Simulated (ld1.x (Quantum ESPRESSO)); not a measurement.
# Molybdenum: generating and testing a PAW potential, part 2 of 2

Do these settings give a usable potential? It is generated, then checked for transferability, scattering, ghosts and hardness.

ld1.x (Quantum ESPRESSO) 7.5; LDA (PW92), scalar-relativistic. The steps go on from the part before.

## Step 3: Configuration tests

Mo.test.in reads:

```
 &input
   title='Mo', zed=42., rel=1, dft='PW', iswitch=2,
   config='[Kr] 4d5 5s1 5p0'
 /
 &test
   file_pseudo='Mo.UPF', nconf=10,
   configts(1)='4s2 4p6 4d5 5s1 5p0',
   configts(2)='4s2 4p6 4d5 5s0 5p0',
   configts(3)='4s2 4p6 4d4 5s0 5p0',
   configts(4)='4s2 4p6 4d3 5s0 5p0',
   configts(5)='4s2 4p6 4d4 5s2 5p0',
   configts(6)='4s2 4p5 4d5 5s1 5p0',
   configts(7)='4s2 4p6 4d4 5s1 5p0',
   configts(8)='4s2 4p6 4d2 5s0 5p0',
   configts(9)='4s2 4p6 4d5 5s1 5p0', lsdts(9)=1,
   configts(10)='4s2 4p6 4d5 5s0 5p0', lsdts(10)=1
 /
```

On the command line:

```
$ ld1.x < Mo.test.in > Mo.test.out
```

Mo.test.out, the pseudopotential blocks:

```text
     ---------------------- Testing the pseudopotential ----------------------

     Mo
     scalar relativistic calculation

     atomic number is 42.00   valence charge is 14.00
     dft =SLA  PW   NOGX NOGC   lsd =0 sic =0 latt =0  beta=0.20 tr2=1.0E-14
     mesh =1229 r(mesh) = 100.71859 xmin = -7.00 dx = 0.01250

     n l     nl             e AE (Ry)        e PS (Ry)    De AE-PS (Ry)
     1 0     4S   1( 2.00)       -4.73513       -4.73511       -0.00002
     2 1     4P   1( 6.00)       -2.83630       -2.83629       -0.00001
     3 2     4D   1( 5.00)       -0.28905       -0.28904       -0.00001
     2 0     5S   1( 1.00)       -0.31766       -0.31766       -0.00001
     3 1     5P   1( 0.00)       -0.08532       -0.08532       -0.00000

     eps = 1.5E-15  iter =  6

     Etot =   -8088.838139 Ry,   -4044.419069 Ha, -110054.249435 eV
     Etotps =  -354.594083 Ry,    -177.297042 Ha,   -4824.498277 eV

     Ekin =     194.097534 Ry,      97.048767 Ha,    2640.831483 eV
     Encl =    -423.113267 Ry,    -211.556634 Ha,   -5756.749273 eV
     Ehrt =     112.834966 Ry,      56.417483 Ha,    1535.197918 eV
     Ecxc =    -238.413315 Ry,    -119.206658 Ha,   -3243.778406 eV
     (Ecc =     -58.817526 Ry,     -29.408763 Ha,    -800.253215 eV)

     ---------------------- End of pseudopotential test ----------------------

     ---------------------- Testing the pseudopotential ----------------------

     Mo
     [...]
     n l     nl             e AE (Ry)        e PS (Ry)    De AE-PS (Ry)
     1 0     4S   1( 2.00)       -5.23802       -5.23805        0.00003
     2 1     4P   1( 6.00)       -3.34134       -3.34133       -0.00000
     3 2     4D   1( 5.00)       -0.78342       -0.78342        0.00000
     2 0     5S   1( 0.00)       -0.74546       -0.74546        0.00000
     3 1     5P   1( 0.00)       -0.44582       -0.44584        0.00002

     eps = 3.4E-16  iter = 10

     Etot =   -8088.310570 Ry,   -4044.155285 Ha, -110047.071493 eV
     Etotps =  -354.066419 Ry,    -177.033210 Ha,   -4817.319047 eV
     dEtot_ae =       0.527569 Ry
     dEtot_ps =       0.527664 Ry,   Delta E=      -0.000095 Ry

     [...]
     ---------------------- End of pseudopotential test ----------------------

     ---------------------- Testing the pseudopotential ----------------------

     Mo
     [...]
     n l     nl             e AE (Ry)        e PS (Ry)    De AE-PS (Ry)
     1 0     4S   1( 2.00)       -6.09115       -6.09057       -0.00058
     2 1     4P   1( 6.00)       -4.18199       -4.18160       -0.00039
     3 2     4D   1( 4.00)       -1.54769       -1.54755       -0.00014
     2 0     5S   1( 0.00)       -1.32284       -1.32287        0.00002
     3 1     5P   1( 0.00)       -0.94218       -0.94235        0.00017

     eps = 2.4E-15  iter = 17

     Etot =   -8087.156557 Ry,   -4043.578279 Ha, -110031.370356 eV
     Etotps =  -352.912459 Ry,    -176.456230 Ha,   -4801.618623 eV
     dEtot_ae =       1.681581 Ry
     dEtot_ps =       1.681624 Ry,   Delta E=      -0.000042 Ry

     [...]
     ---------------------- End of pseudopotential test ----------------------

     ---------------------- Testing the pseudopotential ----------------------

     Mo
     [...]
     n l     nl             e AE (Ry)        e PS (Ry)    De AE-PS (Ry)
     1 0     4S   1( 2.00)       -7.08393       -7.08200       -0.00193
     2 1     4P   1( 6.00)       -5.15527       -5.15398       -0.00129
     3 2     4D   1( 3.00)       -2.43373       -2.43309       -0.00064
     2 0     5S   1( 0.00)       -1.97906       -1.97929        0.00023
     3 1     5P   1( 0.00)       -1.52343       -1.52413        0.00070

     eps = 1.6E-15  iter = 12

     Etot =   -8085.174857 Ry,   -4042.587428 Ha, -110004.407948 eV
     Etotps =  -350.931046 Ry,    -175.465523 Ha,   -4774.660123 eV
     dEtot_ae =       3.663282 Ry
     dEtot_ps =       3.663037 Ry,   Delta E=       0.000245 Ry

     [...]
     ---------------------- End of pseudopotential test ----------------------

     ---------------------- Testing the pseudopotential ----------------------

     Mo
     [...]
     n l     nl             e AE (Ry)        e PS (Ry)    De AE-PS (Ry)
     1 0     4S   1( 2.00)       -4.93313       -4.93264       -0.00049
     2 1     4P   1( 6.00)       -3.02449       -3.02416       -0.00033
     3 2     4D   1( 4.00)       -0.42616       -0.42605       -0.00011
     2 0     5S   1( 2.00)       -0.37293       -0.37291       -0.00001
     3 1     5P   1( 0.00)       -0.11353       -0.11354        0.00001

     eps = 2.8E-15  iter = 20

     Etot =   -8088.827530 Ry,   -4044.413765 Ha, -110054.105104 eV
     Etotps =  -354.583648 Ry,    -177.291824 Ha,   -4824.356297 eV
     dEtot_ae =       0.010608 Ry
     dEtot_ps =       0.010435 Ry,   Delta E=       0.000173 Ry

     [...]
     ---------------------- End of pseudopotential test ----------------------

     ---------------------- Testing the pseudopotential ----------------------

     Mo
     [...]
     n l     nl             e AE (Ry)        e PS (Ry)    De AE-PS (Ry)
     1 0     4S   1( 2.00)       -5.60617       -5.60431       -0.00186
     2 1     4P   1( 5.00)       -3.68249       -3.68141       -0.00108
     3 2     4D   1( 5.00)       -1.02462       -1.02414       -0.00047
     2 0     5S   1( 1.00)       -0.84565       -0.84563       -0.00002
     3 1     5P   1( 0.00)       -0.51589       -0.51596        0.00007

     eps = 6.2E-15  iter = 14

     Etot =   -8085.597337 Ry,   -4042.798669 Ha, -110010.156090 eV
     Etotps =  -351.352318 Ry,    -175.676159 Ha,   -4780.391813 eV
     dEtot_ae =       3.240801 Ry
     dEtot_ps =       3.241765 Ry,   Delta E=      -0.000964 Ry

     [...]
     ---------------------- End of pseudopotential test ----------------------

     ---------------------- Testing the pseudopotential ----------------------

     Mo
     [...]
     n l     nl             e AE (Ry)        e PS (Ry)    De AE-PS (Ry)
     1 0     4S   1( 2.00)       -5.47342       -5.47288       -0.00055
     2 1     4P   1( 6.00)       -3.56517       -3.56479       -0.00038
     3 2     4D   1( 4.00)       -0.95352       -0.95337       -0.00015
     2 0     5S   1( 1.00)       -0.82922       -0.82920       -0.00002
     3 1     5P   1( 0.00)       -0.50782       -0.50787        0.00005

     eps = 2.8E-15  iter = 19

     Etot =   -8088.231017 Ry,   -4044.115508 Ha, -110045.989121 eV
     Etotps =  -353.987061 Ry,    -176.993530 Ha,   -4816.239318 eV
     dEtot_ae =       0.607122 Ry
     dEtot_ps =       0.607022 Ry,   Delta E=       0.000100 Ry

     [...]
     ---------------------- End of pseudopotential test ----------------------

     ---------------------- Testing the pseudopotential ----------------------

     Mo
     [...]
     n l     nl             e AE (Ry)        e PS (Ry)    De AE-PS (Ry)
     1 0     4S   1( 2.00)       -8.18453       -8.18010       -0.00444
     2 1     4P   1( 6.00)       -6.23060       -6.22758       -0.00302
     3 2     4D   1( 2.00)       -3.41717       -3.41529       -0.00188
     2 0     5S   1( 0.00)       -2.69999       -2.70130        0.00131
     3 1     5P   1( 0.00)       -2.17466       -2.17673        0.00207

     eps = 9.4E-15  iter = 17

     Etot =   -8082.256974 Ry,   -4041.128487 Ha, -109964.708134 eV
     Etotps =  -348.014151 Ry,    -174.007075 Ha,   -4734.973735 eV
     dEtot_ae =       6.581164 Ry
     dEtot_ps =       6.579932 Ry,   Delta E=       0.001232 Ry

     [...]
     ---------------------- End of pseudopotential test ----------------------

     ---------------------- Testing the pseudopotential ----------------------

     Mo
     [...]
     n l     nl             e AE (Ry)        e PS (Ry)    De AE-PS (Ry)
     1 0     4S   1( 1.00)       -4.77080       -4.77088        0.00008
     2 1     4P   1( 3.00)       -2.87990       -2.87983       -0.00007
     3 2     4D   1( 5.00)       -0.34323       -0.34323        0.00001
     2 0     5S   1( 1.00)       -0.35521       -0.35522        0.00001
     3 1     5P   1( 0.00)       -0.10386       -0.10392        0.00006
     1 0     4S   2( 1.00)       -4.58685       -4.58687        0.00002
     2 1     4P   2( 3.00)       -2.67889       -2.67899        0.00010
     3 2     4D   2( 0.00)       -0.12618       -0.12619        0.00001
     2 0     5S   2( 0.00)       -0.20041       -0.20042        0.00000
     3 1     5P   2( 0.00)       -0.02307       -0.02307       -0.00000

     eps = 7.5E-15  iter = 15

     Etot =   -8089.138066 Ry,   -4044.569033 Ha, -110058.330150 eV
     Etotps =  -354.894031 Ry,    -177.447016 Ha,   -4828.579282 eV
     dEtot_ae =      -0.299927 Ry
     dEtot_ps =      -0.299948 Ry,   Delta E=       0.000021 Ry

     [...]
     ---------------------- End of pseudopotential test ----------------------

     ---------------------- Testing the pseudopotential ----------------------

     Mo
     [...]
     n l     nl             e AE (Ry)        e PS (Ry)    De AE-PS (Ry)
     1 0     4S   1( 1.00)       -5.28917       -5.28927        0.00010
     2 1     4P   1( 3.00)       -3.40024       -3.40014       -0.00010
     3 2     4D   1( 5.00)       -0.84872       -0.84872       -0.00000
     2 0     5S   1( 0.00)       -0.78510       -0.78512        0.00002
     3 1     5P   1( 0.00)       -0.46902       -0.46919        0.00017
     1 0     4S   2( 1.00)       -5.10031       -5.10034        0.00003
     2 1     4P   2( 3.00)       -3.19511       -3.19520        0.00009
     3 2     4D   2( 0.00)       -0.63615       -0.63617        0.00002
     2 0     5S   2( 0.00)       -0.64735       -0.64736        0.00001
     3 1     5P   2( 0.00)       -0.38058       -0.38054       -0.00004

     eps = 2.1E-15  iter = 20

     Etot =   -8088.570932 Ry,   -4044.285466 Ha, -110050.613903 eV
     Etotps =  -354.326773 Ry,    -177.163387 Ha,   -4820.861340 eV
     dEtot_ae =       0.267207 Ry
     dEtot_ps =       0.267310 Ry,   Delta E=      -0.000103 Ry

     [...]
     ---------------------- End of pseudopotential test ----------------------
```

Energies count from the reference configuration 4s2 4p6 4d5 5s1 5p0; the error is all-electron less pseudo. Spin-polarised rows fill open shells by Hund's rule and count from the unpolarised reference.

| valence configuration | charge | ΔE all-electron (eV) | error AE − PS (meV) |
| --- | --- | --- | --- |
| 4s2 4p6 4d5 5s0 5p0 | +1 | 7.178 | -1.3 |
| 4s2 4p6 4d4 5s0 5p0 | +2 | 22.879 | -0.6 |
| 4s2 4p6 4d3 5s0 5p0 | +3 | 49.841 | +3.3 |
| 4s2 4p6 4d4 5s2 5p0 | 0 | 0.144 | +2.4 |
| 4s2 4p5 4d5 5s1 5p0 | +1 | 44.093 | -13 |
| 4s2 4p6 4d4 5s1 5p0 | +1 | 8.260 | +1.4 |
| 4s2 4p6 4d2 5s0 5p0 | +4 | 89.541 | +17 |
| 4s2 4p6 4d5 5s1 5p0 (spin-polarised) | 0 | -4.081 | +0.3 |
| 4s2 4p6 4d5 5s0 5p0 (spin-polarised) | +1 | 3.636 | -1.4 |

## Step 4: Logarithmic derivatives

Taken from the files of the generation run. The phase is arctan(r·u′/u) with u = r·R, unwrapped, with energies in Ry. A pole is an energy at which the radial function vanishes at the test radius. The pseudo phase is shifted by a multiple of π to meet the all-electron one at the reference energy. Levels narrower than the energy grid can be missing from the poles. Left out: p, where the overlap operator is not positive , so their phases aren't trusted. The last column is the largest difference on the grid between −1 and +1 Ry.

```tsv
channel	radius (bohr)	reference (Ry)	poles AE	poles PS	window around the reference with phases within 0.05 rad (Ry)	largest difference near zero (rad)
s	2.16	-0.32	-4.52	-4.52	the whole range	0.003
d	2.16	-0.29	0.92	0.92	below 4.2	0.000
```

Phases (rad) along the scan:

| E (Ry) | s AE | s PS | d AE | d PS |
| --- | --- | --- | --- | --- |
| -7.00 | 1.351 | 1.351 | 1.391 | 1.391 |
| -6.48 | 1.330 | 1.330 | 1.383 | 1.383 |
| -5.96 | 1.294 | 1.293 | 1.374 | 1.374 |
| -5.44 | 1.202 | 1.201 | 1.364 | 1.364 |
| -4.92 | -0.142 | -0.143 | 1.352 | 1.351 |
| -4.40 | -1.626 | -1.626 | 1.337 | 1.337 |
| -3.88 | -1.726 | -1.727 | 1.318 | 1.318 |
| -3.36 | -1.774 | -1.774 | 1.295 | 1.294 |
| -2.84 | -1.811 | -1.811 | 1.262 | 1.262 |
| -2.32 | -1.849 | -1.849 | 1.214 | 1.214 |
| -1.80 | -1.895 | -1.895 | 1.133 | 1.133 |
| -1.28 | -1.954 | -1.954 | 0.966 | 0.965 |
| -0.76 | -2.039 | -2.039 | 0.441 | 0.441 |
| -0.24 | -2.177 | -2.177 | -0.852 | -0.852 |
| 0.28 | -2.429 | -2.430 | -1.371 | -1.371 |
| 0.80 | -2.923 | -2.926 | -1.545 | -1.545 |
| 1.32 | -3.611 | -3.619 | -1.639 | -1.639 |
| 1.84 | -4.079 | -4.087 | -1.709 | -1.709 |
| 2.36 | -4.316 | -4.325 | -1.774 | -1.775 |
| 2.88 | -4.448 | -4.457 | -1.847 | -1.851 |
| 3.40 | -4.529 | -4.540 | -1.948 | -1.956 |
| 3.92 | -4.586 | -4.598 | -2.111 | -2.138 |
| 4.44 | -4.628 | -4.644 | -2.438 | -2.530 |
| 4.96 | -4.660 | -4.683 | -3.125 | -3.351 |

## Step 5: Cutoff and ghost test in a Bessel basis

A separate test, outside the generator: the pseudo-atom's Hamiltonian at the reference potential is diagonalised in spherical Bessel functions j_l(qr) that vanish at 20 bohr, with q² up to the cutoff.

No cutoffs are read. The overlap operator is not positive in p (lowest eigenvalue -0.136), so the test is not defined there. The ghost test is not conclusive.

## Step 6: Results

This closing draws on all 2 parts.

| quantity | value |
| --- | --- |
| cutoffs | not determined |
| bound ghosts | not determined |
| largest test error (AE − PS), unpolarised tests | +17 meV, for 4s2 4p6 4d2 5s0 5p0 |
| largest phase difference near zero energy, channels read | 0.003 rad |
| lowest eigenvalue of the overlap (Bessel basis) | -0.136 (p) |

The overlap operator is not positive definite in p, so a plane-wave run would break down once the basis is large enough. The worst unpolarised test, 4s2 4p6 4d2 5s0 5p0, is off by 17 meV on 89.5 eV; by total energies transferability rates as good. No cutoffs are read. Ghosts could not be judged. Near zero energy the phases of the channels with partial waves that could be evaluated agree within 0.003 rad. All of this concerns the isolated atom, not yet a solid.

Time and hardware: the calculation behind this needed 2.1 s of wall time on one thread of Arm Neoverse V2. The machine was shared, so the time is rough.
